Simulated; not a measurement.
# C3O: a trial structure relaxed

The task: take a trial cell of C3O to zero force and stress.

Computed with an electronic-structure code (DFT PBE+D3(BJ), scalar-relativistic, plane waves, PAW, unless a step's input says otherwise).

## Step 1: Starting point

It takes space group P4/mmm (No. 123, tetragonal). Conventional cell: a = 3.232 Å, b = 3.232 Å, c = 4.368 Å, α = 90.00°, β = 90.00°, γ = 90.00°. Around C (site symmetry mmm) lie 4 C at 2.29 Å. C (site symmetry 4/mmm) has 4 O at 2.29 Å as nearest neighbours. Around O (site symmetry 4/mmm) lie 4 C at 2.29 Å.

Coordinates:

```cif
data_structure
_symmetry_space_group_name_H-M 'P4/mmm'
_symmetry_Int_Tables_number 123
_cell_length_a 3.2318
_cell_length_b 3.2318
_cell_length_c 4.3677
_cell_angle_alpha 90.000
_cell_angle_beta 90.000
_cell_angle_gamma 90.000
_cell_volume 45.62
loop_
_atom_site_label
_atom_site_type_symbol
_atom_site_symmetry_multiplicity
_atom_site_Wyckoff_symbol
_atom_site_fract_x
_atom_site_fract_y
_atom_site_fract_z
_atom_site_occupancy
C1 C 2 f 0.00000 0.50000 0.00000 1
C2 C 1 b 0.00000 0.00000 0.50000 1
O1 O 1 d 0.50000 0.50000 0.50000 1
```

Recipe of the guess: random cell by space group and Wyckoff sites (P4/mmm, No. 123). Its size is a rough estimate.

## Step 2: A first look at the guess

Input file input.yaml:

```yaml
crystal:
  lattice:
    - [3.23180047, 0.0, 0.0]
    - [0.0, 3.23180047, 0.0]
    - [0.0, 0.0, 4.36768832]
  atoms:
    - { symbol: C, position: [0.0, 0.5, 0.0] }
    - { symbol: C, position: [0.5, 0.0, 0.0] }
    - { symbol: C, position: [0.0, 0.0, 0.5] }
    - { symbol: O, position: [0.5, 0.5, 0.5] }
basis:
  ecutwfc: 420
kpoints:
  mp_grid: { grid: [6, 6, 4] }
hamiltonian:
  xc: pbe
  dispersion: d3bj
scf:
  occupations: { method: gaussian, width: 0.1 }
  lower_state_search: "off"
output:
  forces: true
  stress: true
  eigenvalues: true
```

Launch:

```
dft run input.yaml --threads 1 --pin off --max-ram 2560MiB --backend cpu --events-out ev --progress --plain --runs-dir out
```

The program printed, shortened:

```text
Warning: RAYON_NUM_THREADS=1 ignored (pool sized by the plan → 1); use --threads N
[...]
Pseudopotentials: kind: paw
Pseudopotential: C, paw, valence charge 4, recommended cutoff 420 eV (normal), C.paw
Pseudopotential: O, paw, valence charge 6, recommended cutoff 420 eV (normal), O.paw
Functional definition: PBE
[...]
Crystal: 4 atoms, lattice volume = 45.618 Å³
Basis set: ecut = 420 eV, 895 PW (Γ), exchange–correlation on 48×48×60 points (8 copies of the dense FFT grid, shifted against one another)
Bands: 13, of which v1, the nominal top of the filled ones, is band 9 counted from 1 (8 counted from 0)
Symmetry: 16 space group operations
Space group: P4/mmm (ITA 123), of the structure as read, at distance tolerance 3.6e-5 Å
[...]
Free energy (F): -1301.863293 eV
[...]
E sigma→0 (E₀):  -1301.857782 eV
Entropy (-TS):   -0.011022 eV (-2.755 meV/atom)
Fermi energy:    3.580237 eV
[...]
--- Forces (eV/Å), atoms counted from 1 ---
  atom   1  C      0.00000000     0.00000000     0.00000000
  atom   2  C     -0.00000000     0.00000000     0.00000000
  atom   3  C     -0.00000000    -0.00000000     0.00000000
  atom   4  O      0.00000000     0.00000000     0.00000000
[...]
--- Stress (GPa, compression-positive) ---
      -40.485704       0.000000       0.000000
        0.000000     -40.485704       0.000000
        0.000000       0.000000     -12.155425
  P = ⅓ Tr σ = -31.0423 GPa (-310.423 kbar)
--- Band table (eV; the first three rows and the last of 30) ---
  k-point 0: bands = ["-13.7598", "-8.2127", "-3.7620", "-1.3328", "-0.7546", "0.3791", "0.3791", "2.7294", "2.7294", "3.8480", "6.1138", "6.5314", "6.5314"]
[...]
```

Run time: 0.88 s. Hardware: 1 thread of Arm Neoverse V2, shared host; peak memory 0.28 GiB.

Read-out: pressure -31.0 GPa, largest force 0.00 eV/Å, gap on this mesh none (metal). A cheap, loose relaxation comes first.

## Step 3: Spin check on a coarse mesh

Input file input.yaml:

```yaml
crystal:
  lattice:
    - [3.23180047, 0.0, 0.0]
    - [0.0, 3.23180047, 0.0]
    - [0.0, 0.0, 4.36768832]
  atoms:
    - { symbol: C, position: [0.0, 0.5, 0.0], spin: 1.0 }
    - { symbol: C, position: [0.5, 0.0, 0.0], spin: 1.0 }
    - { symbol: C, position: [0.0, 0.0, 0.5], spin: 1.0 }
    - { symbol: O, position: [0.5, 0.5, 0.5], spin: 1.0 }
basis:
  ecutwfc: 420
kpoints:
  mp_grid: { grid: [6, 6, 4] }
hamiltonian:
  xc: pbe
  dispersion: d3bj
scf:
  occupations: { method: gaussian, width: 0.1 }
  lower_state_search: "off"
output:
  forces: true
  stress: true
  eigenvalues: true
  populations: true
magnetization:
  spin_polarized: true
```

Launch:

```
dft run input.yaml --threads 1 --pin off --max-ram 2560MiB --backend cpu --events-out ev --progress --plain --runs-dir out
```

The program printed, shortened:

```text
[...]
SCF converged after 24 iterations
Magnetization: 0.1753 μB (9.0876 up, 8.9124 down)
Absolute magnetization: 0.2044 μB (∫|ρ↑−ρ↓|, with the PAW one-centre terms)
Spin contamination: 0.0092 ħ² per cell (⟨S²⟩ above its minimum at these occupations)
[...]
--- Band table (eV; the first three rows and the last of 60) ---
  k-point 0 ↑: bands = ["-13.8593", "-8.2327", "-3.7838", "-1.3945", "-0.7568", "0.3473", "0.3473", "2.7056", "2.7056", "3.6804", "6.1211", "6.5173", "6.5173", "6.7917", "8.7839"]
[...]
--- Löwdin populations: 4 sites ---
  site symbol       q [e]    m [muB]
     0      C      3.9159     0.0051
     1      C      3.9159     0.0051
     2      C      3.8313     0.0222
     3      O      6.2924     0.1428
  spilling = 0.002470 (of n_electrons = 18.000000)
```

Run time: 5.2 s. Hardware: 1 thread of Arm Neoverse V2, shared host; peak memory 0.29 GiB.

Per atom:

```tsv
atom	moment in the atom's sphere (μB)	Löwdin electrons
C1	0.01	3.92
C2	0.01	3.92
C3	0.02	3.83
O4	0.13	6.29
```

The same cell is solved with trial moments on C and O. The largest site moment that stays is 0.13 μB and the cell's total 0.18 μB. The workflow keeps spin only above 0.25 μB on a site, so the next run goes without spin.

[end of part 1 of 4]
